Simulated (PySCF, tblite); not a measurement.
# C₃H₁₄BFSi₃: geometry, infrared bands and NMR shifts

Wanted: the infrared bands and NMR shifts of C₃H₁₄BFSi₃ (`B[Si@@](C)(C[SiH3])C[SiH2]F`), by calculation.

Programs: tblite 0.8.0 and PySCF 2.14.0, with density-fitted response routines of our own. Each step states its level of theory. These are calculated values for one molecule in the gas phase, unless marked as measured. Atoms are numbered from 0 throughout.

## Step 1: Starting geometry

22 atoms, charge 0, multiplicity 1; geometry from: force field or distance geometry start.

Bonds of the start (Å): B0–Si1 1.94, Si1–C2 1.86, Si1–C3 1.84, C3–Si4 1.87, Si1–C5 1.85, C5–Si6 1.86, Si6–F7 1.70, B0–H8 1.19, B0–H9 1.18, C2–H10 1.09, C2–H11 1.13, C2–H12 1.12, C3–H13 1.12, C3–H14 1.12, Si4–H15 1.48, Si4–H16 1.46, Si4–H17 1.47, C5–H18 1.12, C5–H19 1.11, Si6–H20 1.47, Si6–H21 1.48.

## Step 2: Geometry optimisation with GFN2-xTB

The job: settings as JSON, then the geometry in Å.

```
{"job": {"kind": "relax", "xc": "GFN2-xTB", "basis": "xTB"}, "charge": 0, "multiplicity": 1}
B     -0.865600     0.268700    -2.196100
Si    -0.204800     0.478900    -0.382100
C     -0.304600     2.285400     0.048900
C     -1.314500    -0.420400     0.781300
Si    -1.775900    -2.138900     0.218200
C      1.541600    -0.125400    -0.402000
Si     2.430000     0.034800     1.222000
F      4.072300    -0.283300     0.916600
H     -1.051800    -0.857400    -2.540100
H     -0.379200     0.993100    -2.996100
H      0.525900     2.838800    -0.399200
H     -1.311200     2.628100    -0.332300
H     -0.329800     2.406300     1.164500
H     -0.930200    -0.463600     1.834000
H     -2.277200     0.156000     0.830100
H     -3.039500    -2.482300     0.917100
H     -0.743300    -3.122200     0.524200
H     -2.093800    -2.063400    -1.216700
H      2.099700     0.535100    -1.112400
H      1.658400    -1.153900    -0.815900
H      1.905100    -0.918100     2.203500
H      2.377900     1.423000     1.731600
```

The run is started by

```console
$ OMP_NUM_THREADS=1 python probes_run.py task.json out
```

The driver reads the jobs from task.json and runs them one after another.

The program printed:

```text
step      E/eV     max force
  0    -672.04061    2.265
  1    -672.36500    1.387
  2    -672.49255    0.933
  3    -672.56470    0.699
  4    -672.69266    0.595
  5    -672.73989    0.458
  6    -672.76986    0.364
  7    -672.78852    0.424
  8    -672.80794    0.484
  9    -672.82999    0.357
 10    -672.84820    0.264
 11    -672.86168    0.232
 12    -672.87126    0.259
 13    -672.87951    0.214
 14    -672.88725    0.172
 15    -672.89274    0.145
 16    -672.89719    0.222
 17    -672.90259    0.236
 18    -672.90838    0.200
 19    -672.91272    0.140
 20    -672.91539    0.120
 21    -672.91732    0.134
 22    -672.91920    0.100
 23    -672.92095    0.090
 24    -672.92239    0.088
 25    -672.92387    0.114
 26    -672.92583    0.111
 27    -672.92816    0.121
 28    -672.93028    0.102
 29    -672.93182    0.078
 30    -672.93285    0.080
 31    -672.93361    0.069
 32    -672.93423    0.053
 33    -672.93481    0.052
 34    -672.93555    0.067
 35    -672.93662    0.090
 36    -672.93797    0.114
 37    -672.93942    0.114
 38    -672.94092    0.093
 39    -672.94262    0.111
 40    -672.94457    0.096
 41    -672.94643    0.097
 42    -672.94804    0.089
 43    -672.94975    0.115
 44    -672.95192    0.147
 45    -672.95434    0.141
 46    -672.95616    0.091
 47    -672.95706    0.049
 48    -672.95756    0.049
 49    -672.95809    0.061
 50    -672.95868    0.077
 51    -672.95922    0.070
 52    -672.95967    0.045
 53    -672.96009    0.044
 54    -672.96058    0.062
 55    -672.96113    0.068
 56    -672.96169    0.054
 57    -672.96224    0.056
 58    -672.96286    0.058
 59    -672.96377    0.103
 60    -672.96509    0.126
 61    -672.96651    0.100
 62    -672.96770    0.081
 63    -672.96868    0.064
 64    -672.96953    0.089
 65    -672.97040    0.085
 66    -672.97110    0.053
 67    -672.97157    0.043
 68    -672.97187    0.051
 69    -672.97225    0.061
 70    -672.97277    0.080
 71    -672.97328    0.075
 72    -672.97369    0.056
 73    -672.97403    0.047
 74    -672.97440    0.052
 75    -672.97485    0.073
 76    -672.97526    0.062
 77    -672.97550    0.027
 78    -672.97560    0.024
 79    -672.97566    0.023
 80    -672.97575    0.029
 81    -672.97585    0.027
 82    -672.97596    0.022
 83    -672.97606    0.020
 84    -672.97615    0.022
 85    -672.97626    0.026
 86    -672.97639    0.026
 87    -672.97653    0.028
 88    -672.97667    0.023
 89    -672.97681    0.026
 90    -672.97697    0.031
 91    -672.97722    0.048
 92    -672.97754    0.054
 93    -672.97783    0.040
 94    -672.97800    0.023
 95    -672.97811    0.029
 96    -672.97822    0.032
 97    -672.97840    0.035
 98    -672.97864    0.042
 99    -672.97889    0.030
100    -672.97911    0.030
101    -672.97933    0.043
102    -672.97959    0.049
103    -672.97985    0.040
104    -672.98004    0.025
105    -672.98017    0.023
106    -672.98031    0.037
107    -672.98050    0.047
108    -672.98070    0.039
109    -672.98083    0.018
110    -672.98088    0.017
111    -672.98091    0.019
112    -672.98096    0.019
113    -672.98102    0.016
114    -672.98109    0.021
115    -672.98115    0.020
116    -672.98119    0.013
117    -672.98122    0.009
```

Step by step: (not every step is listed)

```csv
step,energy from step 0 (eV),largest force (eV/Å)
0,0.0000,2.2653
1,-0.3244,1.3872
2,-0.4519,0.9333
3,-0.5241,0.6989
4,-0.6521,0.5945
5,-0.6993,0.4575
6,-0.7292,0.3645
7,-0.7479,0.4240
8,-0.7673,0.4841
18,-0.8678,0.1999
28,-0.8897,0.1020
38,-0.9003,0.0926
48,-0.9169,0.0489
58,-0.9222,0.0583
68,-0.9313,0.0508
78,-0.9350,0.0235
88,-0.9361,0.0226
98,-0.9380,0.0417
108,-0.9401,0.0386
112,-0.9403,0.0192
113,-0.9404,0.0157
114,-0.9405,0.0215
115,-0.9405,0.0197
116,-0.9406,0.0128
117,-0.9406,0.0094
```

Distances of close pairs at the start and the end, largest changes first:

```csv
bond,before (Å),after (Å),change (Å)
Si6–F7,1.700,1.619,-0.082
Si1–C3,1.842,1.923,+0.081
Si1–C5,1.848,1.928,+0.080
Si1–C2,1.860,1.919,+0.059
C2–H11,1.130,1.087,-0.043
C2–H12,1.122,1.086,-0.036
C3–H14,1.123,1.091,-0.032
C3–H13,1.121,1.090,-0.031
```

The final coordinates are the input of the step that follows.

## Step 3: Harmonic vibrations with GFN2-xTB

The job: settings as JSON, then the geometry in Å.

```
{"job": {"kind": "ir", "xc": "GFN2-xTB", "basis": "xTB"}, "charge": 0, "multiplicity": 1}
B     -0.806245     0.374089    -2.493404
Si    -0.281207     0.581689    -0.614073
C     -0.220973     2.388997     0.027425
C     -1.406527    -0.357055     0.630622
Si    -1.564772    -2.230277     0.386111
C      1.505775    -0.109801    -0.396013
Si     2.222421    -0.094290     1.350690
F      3.691551    -0.770834     1.287180
H     -1.104376    -0.670178    -2.927483
H     -0.800108     1.266843    -3.249025
H      0.539008     2.968149    -0.488672
H     -1.170229     2.894845    -0.126094
H      0.002860     2.431822     1.089343
H     -1.043401    -0.165089     1.640479
H     -2.405484     0.079189     0.586298
H     -2.362144    -2.811914     1.472955
H     -0.246842    -2.870544     0.381294
H     -2.245717    -2.512659    -0.881952
H      2.172997     0.453049    -1.051015
H      1.519639    -1.134561    -0.768715
H      1.501014    -0.939295     2.291385
H      2.492349     1.247211     1.851813
```

The program printed:

```text
mode    cm-1     km/mol
  1      14.2      0.85
  2      25.5      1.42
  3      36.7      0.10
  4      63.0      1.15
  5      87.9      1.18
  6     112.8      0.24
  7     119.3      1.38
  8     128.1      0.77
  9     143.3      0.70
 10     154.2      0.23
 11     166.6      4.02
 12     185.5      2.30
 13     226.5      3.69
 14     247.5     15.96
 15     458.2     41.54
 16     490.9     19.24
 17     496.5     19.37
 18     594.4      3.23
 19     600.2     51.90
 20     633.8      5.35
 21     649.8     43.21
 22     667.2     22.56
 23     674.4     89.28
 24     699.0     76.11
 25     729.1     41.90
 26     736.1    170.14
 27     748.5     67.29
 28     769.8    175.21
 29     777.8     75.27
 30     784.8    186.77
 31     799.0    252.59
 32     799.4    189.23
 33     806.3    162.72
 34     811.9    127.55
 35     822.4    333.01
 36     833.0    313.31
 37    1012.1      2.06
 38    1019.0      5.28
 39    1129.0    104.24
 40    1132.1     83.61
 41    1190.7     23.13
 42    1372.6      9.91
 43    1450.8      1.14
 44    1456.6      0.21
 45    1493.3      0.87
 46    1495.4      0.64
 47    2219.4    417.52
 48    2231.5    348.35
 49    2243.9    176.67
 50    2300.0    375.15
 51    2323.0    145.59
 52    2646.4     66.39
 53    2674.4    114.09
 54    2963.0     42.96
 55    2966.1     41.27
 56    2977.1     12.41
 57    2979.1     29.50
 58    3033.3     37.33
 59    3037.1     39.80
 60    3039.0     10.58
```

The strongest bands and the atoms that carry them (share of the mass-weighted mode):

```csv
cm⁻¹,km/mol,atoms
785,186.8,"H17 34 %, H16 33 %"
799,252.6,"H17 42 %, H15 34 %"
799,189.2,"H16 46 %, H15 33 %"
822,333.0,"H12 15 %, C3 13 %, Si1 13 %"
833,313.3,"C5 22 %, Si6 14 %, Si1 13 %"
2219,417.5,H15 84 %
2232,348.4,H17 81 %
2300,375.1,"H21 72 %, H20 23 %"
```

## Step 4: Chemical shifts: PBE0/pcSseg-1

The job, as its differences from that of step 3:

```diff
@@ -1,2 +1,2 @@
-{"job": {"kind": "ir", "xc": "GFN2-xTB", "basis": "xTB"}, "charge": 0, "multiplicity": 1}
+{"job": {"kind": "nmr", "xc": "PBE0", "basis": "pcSseg-1"}, "charge": 0, "multiplicity": 1}
 B     -0.806245     0.374089    -2.493404
```

Method: GIAO PBE0/pcSseg-1 NMR shielding, non-relativistic, gas phase.

The program printed:

```text
coarse grid: 18984 points
cycle   1  E = -1115.0891952677  dE =  1.816e-01  |g| = 7.246e-01  |ddm| = 4.105e+00
cycle   2  E = -1115.0157367896  dE =  7.346e-02  |g| = 9.850e-01  |ddm| = 1.298e+00
cycle   3  E = -1115.1962036393  dE = -1.805e-01  |g| = 8.677e-02  |ddm| = 7.871e-01
cycle   4  E = -1115.1973765003  dE = -1.173e-03  |g| = 3.198e-02  |ddm| = 8.374e-02
cycle   5  E = -1115.1975786989  dE = -2.022e-04  |g| = 8.227e-03  |ddm| = 3.468e-02
cycle   6  E = -1115.1975988695  dE = -2.017e-05  |g| = 1.644e-03  |ddm| = 1.166e-02
cycle   7  E = -1115.1975995524  dE = -6.829e-07  |g| = 5.065e-04  |ddm| = 2.227e-03
final grid: 167424 points
cycle   8  E = -1115.2460610989  dE = -4.234e-05  |g| = 7.173e-03  |ddm| = 2.956e-02
cycle   9  E = -1115.2460566278  dE =  4.471e-06  |g| = 8.287e-03  |ddm| = 1.319e-02
cycle  10  E = -1115.2460744450  dE = -1.782e-05  |g| = 6.762e-04  |ddm| = 7.515e-03
cycle  11  E = -1115.2460745765  dE = -1.315e-07  |g| = 1.850e-04  |ddm| = 9.314e-04
cycle  12  E = -1115.2460745846  dE = -8.137e-09  |g| = 6.525e-05  |ddm| = 2.241e-04
cycle  13  E = -1115.2460745855  dE = -8.777e-10  |g| = 1.677e-05  |ddm| = 6.982e-05
converged SCF energy = -1115.2460745855

GIAO shielding tensors (ppm)
atom      isotropic    diamagn.    paramagn.     s11        s22        s33       span
  0 B      -16.649     198.230    -214.879   -141.422    -56.712    148.187    289.609
  1 Si     375.245     882.369    -507.124    349.666    371.413    404.655     54.989
  2 C      184.398     254.345     -69.947    175.400    183.838    193.957     18.557
  3 C      193.033     259.563     -66.530    186.480    193.774    198.846     12.367
  4 Si     426.980     880.392    -453.413    402.945    408.348    469.646     66.701
  5 C      187.920     260.839     -72.919    177.232    189.381    197.148     19.916
  6 Si     341.795     877.143    -535.348    272.600    344.351    408.433    135.833
  7 F      387.302     464.715     -77.413    360.711    378.036    423.161     62.450
  8 H       21.080      31.260     -10.180      7.070     27.809     28.361     21.291
  9 H       21.090      30.763      -9.673      7.857     27.340     28.074     20.217
 10 H       31.398      31.540      -0.142     26.784     28.589     38.821     12.037
 11 H       31.367      31.229       0.138     27.068     28.342     38.693     11.624
 12 H       31.763      33.289      -1.526     27.564     30.701     37.024      9.460
 13 H       32.059      35.166      -3.107     27.537     30.438     38.203     10.665
 14 H       31.868      32.727      -0.859     26.084     30.235     39.285     13.201
 15 H       27.593      28.745      -1.152     23.922     25.141     33.716      9.794
 16 H       27.587      30.424      -2.837     23.440     27.778     31.542      8.102
 17 H       27.500      29.663      -2.163     23.891     25.291     33.318      9.428
 18 H       31.623      32.410      -0.786     26.697     29.310     38.863     12.166
 19 H       31.329      34.215      -2.887     26.159     29.527     38.300     12.141
 20 H       26.353      30.563      -4.209     22.022     27.304     29.734      7.713
 21 H       26.351      29.723      -3.373     21.817     26.739     30.496      8.678
```

It took 84 s on 1 thread of Arm Neoverse N1, shared host; peak memory 1.1 GiB.

Shifts follow as δ = σ(reference) − σ, with reference shieldings (ppm) from runs at the same level and on the same kind of geometry: ¹H TMS 31.72, ¹³C TMS 186.9, ²⁹Si TMS 349.2, ¹⁹F CFCl3 170.9, ¹¹B BF3·OEt2 100.1. The references are single molecules in the gas phase. Atoms listed in one row are averaged.

```csv
atoms,environment,σ (ppm),δ (ppm),δ scaled to CDCl3
C2,methyl carbon bonded to Si,184.4,2.5,0.6
C5,sp3 CH2 bonded to 2 Si,187.9,-1.0,-2.9
C3,sp3 CH2 bonded to 2 Si,193.0,-6.1,-7.9
"H8, H9",hydrogen on a boron bonded to Si,21.09,10.63,–
H21,"hydrogen on a silicon bonded to C, F",26.35,5.37,–
H20,"hydrogen on a silicon bonded to C, F",26.35,5.36,–
"H15, H16, H17",hydrogen on a silicon bonded to C,27.56,4.16,–
H19,hydrogen on an sp3 CH2 bonded to 2 Si,31.33,0.39,0.47
"H10, H11, H12",hydrogen on a methyl carbon bonded to Si,31.51,0.21,0.30
H18,hydrogen on an sp3 CH2 bonded to 2 Si,31.62,0.09,0.19
H14,hydrogen on an sp3 CH2 bonded to 2 Si,31.87,-0.15,-0.04
H13,hydrogen on an sp3 CH2 bonded to 2 Si,32.06,-0.34,-0.22
B0,"boron bonded to Si, 2 H",-16.6,116.7,–
Si6,"silicon bonded to C, F, 2 H",341.8,7.4,–
Si1,"silicon bonded to 3 C, B",375.2,-26.1,–
Si4,"silicon bonded to C, 3 H",427.0,-77.8,–
F7,fluorine bonded to Si,387.3,-216.4,–
```

The scaled column applies a straight-line fit of computed shieldings to shifts measured in CDCl3, and one for carbons that bear F (root-mean-square error 0.16 ppm for H, 1.9 ppm for C).

The run also stored atomic charges by several schemes (e):

```csv
atoms,Mulliken,IAO,Hirshfeld,ESP fit
B0,-0.11,-0.21,0.09,0.21
Si1,0.72,0.91,0.33,0.57
C2,-0.59,-0.71,-0.22,-0.84
C3,-0.84,-0.81,-0.25,-0.34
Si4,0.49,0.60,0.31,0.30
C5,-0.86,-0.83,-0.25,-0.47
Si6,0.92,1.09,0.42,0.72
F7,-0.44,-0.54,-0.22,-0.35
```

Mayer bond orders: B0–Si1 1.00, Si1–C2 0.98, Si1–C3 0.91, C3–Si4 0.92, Si1–C5 0.91, C5–Si6 0.91, Si6–F7 0.91.

## Step 5: Summary of results

| quantity | value |
| --- | --- |
| strongest single infrared mode (GFN2-xTB) | 2219 cm⁻¹, 418 km/mol |
| zero-point energy (GFN2-xTB) | 96.5 kcal/mol |
| ¹³C shifts against TMS (PBE0/pcSseg-1) | 2.5, -1.0, -6.1 ppm |
| ¹H shifts against TMS (PBE0/pcSseg-1) | 10.63, 5.37, 5.36, 4.16, 0.39, 0.21, 0.09, -0.15, -0.34 ppm |
| ¹¹B shifts against BF3·OEt2 (PBE0/pcSseg-1) | 116.7 ppm |
| ²⁹Si shifts against TMS (PBE0/pcSseg-1) | 7.4, -26.1, -77.8 ppm |
| ¹⁹F shifts against CFCl3 (PBE0/pcSseg-1) | -216.4 ppm |

What this shows: Relaxing lowered the energy by 0.941 eV in 117 steps; the bonded pair that moved most is Si6–F7 (with another pair as far), from 1.700 to 1.619 Å. All 60 modes are real, so the xTB geometry is a minimum. The strongest single mode, at 2219 cm⁻¹, moves mainly H15. GFN2-xTB is a fitted tight-binding method: band positions and strengths are rough. Its intensities can rank the bands wrongly. At PBE0/pcSseg-1: The widest tensor belongs to B0: span 290 ppm, with a paramagnetic part of -215 ppm.
